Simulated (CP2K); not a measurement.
# C3H2F4 (2,3,3,3-tetrafluoropropene) at BLYP-D3(BJ)/DZVP-MOLOPT-SR-GTH (core potential), part 2 of 2

CP2K 2026.2.

## (3) The triplet at the same level

Contents of mol.inp:

```
&FORCE_EVAL
    METHOD Quickstep
    &DFT
        BASIS_SET_FILE_NAME BASIS_MOLOPT
        POTENTIAL_FILE_NAME GTH_POTENTIALS
        MULTIPLICITY 3
        UKS T
        &QS
            METHOD GPW
            EPS_DEFAULT 1.0E-10
        &END QS
        &MGRID
            CUTOFF 400
            REL_CUTOFF 50
            NGRIDS 4
        &END MGRID
        &POISSON
            PERIODIC NONE
            POISSON_SOLVER MULTIPOLE
        &END POISSON
        &SCF
            SCF_GUESS ATOMIC
            EPS_SCF 1.0E-05
            MAX_SCF 40
            &OT
                MINIMIZER DIIS
                PRECONDITIONER FULL_ALL
            &END OT
            &OUTER_SCF
                EPS_SCF 1.0E-05
                MAX_SCF 2
            &END OUTER_SCF
        &END SCF
        &XC
            &XC_FUNCTIONAL BLYP
            &END XC_FUNCTIONAL
            &VDW_POTENTIAL
                POTENTIAL_TYPE PAIR_POTENTIAL
                &PAIR_POTENTIAL
                    TYPE DFTD3(BJ)
                    PARAMETER_FILE_NAME dftd3.dat
                    REFERENCE_FUNCTIONAL BLYP
                    R_CUTOFF 15
                &END PAIR_POTENTIAL
            &END VDW_POTENTIAL
        &END XC
        &PRINT
            &MOMENTS
                PERIODIC F
                REFERENCE COM
                MAX_MOMENT 1
            &END MOMENTS
            &MO_CUBES
                NLUMO 2
                NHOMO -1
                WRITE_CUBE F
            &END MO_CUBES
            &HIRSHFELD OFF
            &END HIRSHFELD
        &END PRINT
    &END DFT
    &SUBSYS
        &CELL
            ABC 9.1 10.7 10.4
            PERIODIC NONE
        &END CELL
        &COORD
            C      0.141300    -0.942200     1.073600
            C     -0.034700    -0.525700    -0.161700
            F     -0.225800    -1.353100    -1.186000
            C     -0.050500     0.909300    -0.615200
            F     -1.218900     1.216800    -1.184200
            F      0.143300     1.739700     0.407600
            F      0.905600     1.134000    -1.519800
            H      0.136100    -1.999400     1.302000
            H      0.292200    -0.225700     1.866800
        &END COORD
        &TOPOLOGY
            &CENTER_COORDINATES
            &END CENTER_COORDINATES
        &END TOPOLOGY
        &KIND C
            BASIS_SET DZVP-MOLOPT-SR-GTH-q4
            POTENTIAL GTH-BLYP-q4
        &END KIND
        &KIND F
            BASIS_SET DZVP-MOLOPT-SR-GTH-q7
            POTENTIAL GTH-BLYP-q7
        &END KIND
        &KIND H
            BASIS_SET DZVP-MOLOPT-SR-GTH-q1
            POTENTIAL GTH-BLYP-q1
        &END KIND
    &END SUBSYS
&END FORCE_EVAL

&GLOBAL
    PROJECT mol
    RUN_TYPE ENERGY
    PRINT_LEVEL MEDIUM
&END GLOBAL
```

Launch:

```sh
$ OMP_NUM_THREADS=1 cp2k.psmp mol.inp > mol.out
```

The program printed:

```text
CP2K| version string:                                       CP2K version 2026.2
 CP2K| Input file name                                                   mol.inp

 GLOBAL| Basis set file name                                        BASIS_MOLOPT
 GLOBAL| Potential file name                                      GTH_POTENTIALS
 GLOBAL| Coordinate file name                                      __STD_INPUT__
 GLOBAL| Method name                                                        CP2K
 GLOBAL| Project name                                                        mol
 GLOBAL| Run type                                                         ENERGY
 GLOBAL| FFT library                                                       FFTW3
 GLOBAL| Diagonalization library                                       ScaLAPACK
 GLOBAL| Global print level                                               MEDIUM
 GLOBAL| Total number of message passing processes                             1
 GLOBAL| Number of threads for this process                                    1
 GLOBAL| CPU model name                                                  UNKNOWN

 CELL| Volume [angstrom^3]:                                          1012.648000
 CELL| Vector a [angstrom]:       9.100     0.000     0.000   |a| =     9.100000
 CELL| Vector b [angstrom]:       0.000    10.700     0.000   |b| =    10.700000
 CELL| Vector c [angstrom]:       0.000     0.000    10.400   |c| =    10.400000
 CELL| Angle (b,c), alpha [degree]:                                    90.000000
 CELL| Angle (a,c), beta  [degree]:                                    90.000000
 CELL| Angle (a,b), gamma [degree]:                                    90.000000
 CELL| Numerically orthorhombic:                                             YES
 CELL| Periodicity                                                          NONE

 GENERATE|  Preliminary Number of Bonds generated:                             0
 GENERATE|  Achieved consistency in connectivity generation.

 PW_GRID| Information for grid number                                          1
 PW_GRID| Cutoff [a.u.]                                                     27.8
 PW_GRID| spherical cutoff:                                                   NO
 PW_GRID|   Bounds   1              0      49                Points:          50
 PW_GRID|   Bounds   2              0      49                Points:          50
 PW_GRID|   Bounds   3              0      49                Points:          50
 PW_GRID| Volume element (a.u.^3)  0.5467E-01     Volume (a.u.^3)      6833.6875
 PW_GRID| Grid span                                                    HALFSPACE

 DFT| Spin unrestricted (spin-polarized) Kohn-Sham calculation               UKS
 DFT| Multiplicity                                                             3
 DFT| Number of spin states                                                    2
 DFT| Charge                                                                   0
 DFT| Self-interaction correction (SIC)                                       NO
 DFT| Cutoffs: density                                              1.000000E-10
 DFT|          gradient                                             1.000000E-10
 DFT|          tau                                                  1.000000E-10
 DFT|          cutoff_smoothing_range                               0.000000E+00
 DFT| XC density smoothing                                                  NONE
 DFT| XC derivatives                                                          PW

 FUNCTIONAL| BECKE88:
 FUNCTIONAL| LYP:

 vdW POTENTIAL|                                                   Pair Potential
 vdW POTENTIAL|          DFT-D3 (Version 3.1)
 vdW POTENTIAL|          Potential Form: S. Grimme et al, JCP 132: 154104 (2010)
 vdW POTENTIAL|          BJ Damping: S. Grimme et al, JCC 32: 1456 (2011)
 vdW POTENTIAL|          Cutoff Radius [Bohr]:                             28.35
 vdW POTENTIAL|          s6 Scaling Factor:                               1.0000
 vdW POTENTIAL|          a1 Damping Factor:                               0.4298
 vdW POTENTIAL|          s8 Scaling Factor:                               2.6996
 vdW POTENTIAL|          a2 Damping Factor:                               4.2359
 vdW POTENTIAL|          Cutoff for CN calculation:                   0.1000E-05

 QS| Method:                                                                 GPW
 QS| Density plane wave grid type                        NON-SPHERICAL FULLSPACE
 QS| Number of grid levels:                                                    4
 QS| Density cutoff [a.u.]:                                                200.0
 QS| Multi grid cutoff [a.u.]: 1) grid level                               200.0
 QS|                           2) grid level                                66.7
 QS|                           3) grid level                                22.2
 QS|                           4) grid level                                 7.4
 QS| Grid level progression factor:                                          3.0
 QS| Relative density cutoff [a.u.]:                                        25.0
 QS| Interaction thresholds: eps_pgf_orb:                                1.0E-05
 QS|                         eps_filter_matrix:                          0.0E+00
 QS|                         eps_core_charge:                            1.0E-12
 QS|                         eps_rho_gspace:                             1.0E-10
 QS|                         eps_rho_rspace:                             1.0E-10
 QS|                         eps_gvg_rspace:                             1.0E-05
[... 169 lines left out ...]
  Decoupling Energy:                                               0.0054840977
[... 3 lines left out ...]
  Decoupling Energy:                                               0.0003626767
[... 3 lines left out ...]
  Decoupling Energy:                                               0.0005198478
[... 3 lines left out ...]
  Decoupling Energy:                                               0.0004168637
[... 3 lines left out ...]
  Decoupling Energy:                                               0.0002588204
[... 3 lines left out ...]
  Decoupling Energy:                                               0.0002379381
[... 3 lines left out ...]
  Decoupling Energy:                                               0.0002317482
[... 3 lines left out ...]
  Decoupling Energy:                                               0.0002084359
[... 3 lines left out ...]
  Decoupling Energy:                                               0.0001905549
[... 3 lines left out ...]
  Decoupling Energy:                                               0.0002152441
[... 3 lines left out ...]
  Decoupling Energy:                                               0.0002297135
[... 3 lines left out ...]
  Decoupling Energy:                                               0.0001719430
[... 3 lines left out ...]
  Decoupling Energy:                                               0.0003504004
[... 3 lines left out ...]
  Decoupling Energy:                                               0.0001431692
[... 3 lines left out ...]
  Decoupling Energy:                                               0.0001535547
[... 3 lines left out ...]
  Decoupling Energy:                                               0.0001584969
[... 3 lines left out ...]
  Decoupling Energy:                                               0.0001546797
[... 3 lines left out ...]
  Decoupling Energy:                                               0.0001605214
[... 3 lines left out ...]
  Decoupling Energy:                                               0.0001629184
[... 3 lines left out ...]
  Decoupling Energy:                                               0.0001588175
[... 13 lines left out ...]
  Core Hamiltonian energy:                                     86.76949572796397
[... 1 line left out ...]
  Exchange-correlation energy:                                -24.57205982382047
[... 2 lines left out ...]
  Total energy:                                              -114.96914591218317
[... 14 lines left out ...]
  Step     Update method      Time    Convergence         Total energy    Change
[... 3 lines left out ...]
  Decoupling Energy:                                               0.0001477745
[... 3 lines left out ...]
  Decoupling Energy:                                               0.0001393020
[... 3 lines left out ...]
  Decoupling Energy:                                               0.0001401293
     6 OT DIIS     0.15E+00    2.0     0.00001385      -114.9719313352 -1.42E-06
  Decoupling Energy:                                               0.0001401031
     7 OT DIIS     0.15E+00    2.0     0.00000396      -114.9719315554 -2.20E-07

  *** SCF run converged in     7 steps ***

  Electronic density on regular grids:        -41.9999998431        0.0000001569
  Core density on regular grids:               41.9999999985       -0.0000000015
  Total charge density on r-space grids:        0.0000001554
  Total charge density g-space grids:           0.0000001554

  Overlap energy of the core charge distribution:               0.00000210262578
  Self energy of the core charge distribution:               -301.43425454677100
  Core Hamiltonian energy:                                     86.76759944301848
  Hartree energy:                                             124.27969999196422
  Exchange-correlation energy:                                -24.57306724888062
  Dispersion energy:                                           -0.01191129733889

  Total energy:                                              -114.97193155538203

  outer SCF iter =    2 RMS gradient =   0.40E-05 energy =       -114.9719315554
  outer SCF loop converged in   2 iterations or   47 steps

  Integrated spin density:                                          1.9999999994
  Integrated absolute spin density:                                 2.1031451345
  Ideal and single determinant S**2 :                    2.000000       2.006158

 !-----------------------------------------------------------------------------!
                     Mulliken Population Analysis

 #  Atom  Element  Kind  Atomic population (alpha,beta) Net charge  Spin moment
       1     C        1         2.528640     1.538126    -0.066766     0.990514
       2     C        1         2.324320     1.473001     0.202679     0.851319
       3     F        2         3.613630     3.511298    -0.124928     0.102332
[... 5 lines of this table left out ...]
       9     H        3         0.467350     0.473894     0.058756    -0.006544
 # Total charge and spin       22.000000    20.000000     0.000000     2.000000

 !-----------------------------------------------------------------------------!

 ELECTRIC/MAGNETIC MOMENTS
  Reference Point [Bohr]              8.78799521     11.06884674      8.51437925
  Charges
    Electronic=    -42.00000000    Core=    42.00000000    Total=     0.00000000
  Dipoles are based on the traditional operator.
  Dipole moment [Debye]
    X=  0.2177705E+00 Y= -0.1299864E+01 Z=  0.1735113E+01  Total=      2.1789192

  Eigenvalues of the occupied subspace spin            1
 ---------------------------------------------
      -1.22276864     -1.17106570     -1.13677747     -1.13040884
      -0.76624199     -0.65980794     -0.58491578     -0.54523028
      -0.53888531     -0.53345994     -0.46558777     -0.46077876
      -0.42311018     -0.41401714     -0.41088143     -0.39625620
      -0.37568166     -0.36921286     -0.35357277     -0.33500520
      -0.30643481     -0.10019122
 Fermi Energy [eV] :   -2.726342

  Eigenvalues of the occupied subspace spin            2
 ---------------------------------------------
      -1.22103244     -1.16151502     -1.13553554     -1.12779280
      -0.73218582     -0.64830957     -0.57518922     -0.54238355
      -0.53376837     -0.52731904     -0.45138430     -0.42921837
      -0.41683057     -0.41027008     -0.40876828     -0.39169437
      -0.37248069     -0.36598370     -0.35198642     -0.32766132
 Fermi Energy [eV] :   -8.916118

  Using OT eigensolver for additional unoccupied orbitals spin            1
  Lowest Eigenvalues of the unoccupied subspace spin            1
 -----------------------------------------------------
 OT| Eigensolver reached convergence in 247 iterations
       0.04451073      0.13263959

  Using OT eigensolver for additional unoccupied orbitals spin            2
  Lowest Eigenvalues of the unoccupied subspace spin            2
 -----------------------------------------------------
 OT| Eigensolver reached convergence in 157 iterations
      -0.21363308     -0.00133121

 HOMO - LUMO gap [eV] :    3.937540
 HOMO - LUMO gap [eV] :    3.102866

 ENERGY| Total FORCE_EVAL ( QS ) energy [hartree]           -114.971931555382028

 MEMORY| Estimated peak process memory [MiB]                                1116

 -------------------------------------------------------------------------------
 ----                             MULTIGRID INFO                            ----
 -------------------------------------------------------------------------------
 count for grid        1:          10647          cutoff [a.u.]          200.00
 count for grid        2:           4536          cutoff [a.u.]           66.67
 count for grid        3:           2439          cutoff [a.u.]           22.22
 count for grid        4:            463          cutoff [a.u.]            7.41
 total gridlevel count  :          18085

 -------------------------------------------------------------------------------
 -                                                                             -
 -                                T I M I N G                                  -
 -                                                                             -
 -------------------------------------------------------------------------------
 SUBROUTINE                       CALLS  ASD         SELF TIME        TOTAL TIME
                                MAXIMUM       AVERAGE  MAXIMUM  AVERAGE  MAXIMUM
 CP2K                                 1  1.0    0.186    0.186   96.251   96.251
 qs_energies                          1  2.0    0.000    0.000   95.616   95.616
 scf_env_do_scf                       1  3.0    0.000    0.000   93.797   93.797
 scf_env_do_scf_inner_loop           47  4.0    0.004    0.004   90.389   90.389
 qs_ks_update_qs_env                 49  5.0    0.000    0.000   76.899   76.899
 rebuild_ks_matrix                   47  6.0    0.000    0.000   76.894   76.894
 qs_ks_build_kohn_sham_matrix        47  7.0    0.006    0.006   76.894   76.894
 fft_wrap_pw1pw2                   1562 10.4    0.029    0.029   61.066   61.066
 fft_wrap_pw1pw2_200                992 11.9    0.374    0.374   59.074   59.074
 qs_vxc_create                       47  8.0    0.001    0.001   59.058   59.058
 xc_vxc_pw_create                    47  9.0    1.173    1.173   59.057   59.057
 xc_pw_derive                       564 11.0    0.006    0.006   38.142   38.142
 fft3d_s                           1563 12.4   33.971   33.971   33.980   33.980
 xc_pw_divergence                    94 10.0    0.003    0.003   28.855   28.855
 xc_rho_set_and_dset_create          47 10.0    3.195    3.195   28.157   28.157
 -------------------------------------------------------------------------------

 -------------------------------------------------------------------------------
```

Wall time 97 s (1 thread of Arm Neoverse V2, shared host); peak memory 1.1 GiB.

## (4) Results

This closing draws on all 2 parts.

Level: BLYP-D3(BJ)/DZVP-MOLOPT-SR-GTH (core potential).

| quantity | value |
| --- | --- |
| singlet: total energy | -115.13080 Eh |
| singlet: dipole moment | 2.09 D |
| singlet: HOMO energy | -7.03 eV |
| singlet: LUMO energy | -1.48 eV |
| singlet: HOMO–LUMO gap | 5.54 eV |
| singlet: dispersion energy | -31.27 kJ/mol |
| triplet: total energy | -114.97193 Eh |
| triplet: dipole moment | 2.18 D |
| triplet: HOMO energy (highest over α and β) | -2.73 eV |
| triplet: dispersion energy | -31.27 kJ/mol |
| triplet: ⟨S²⟩ | 2.006 |
| vertical energy of the triplet above the singlet | 4.323 eV |

At this shape the triplet lies 4.32 eV (417 kJ/mol) above the singlet.
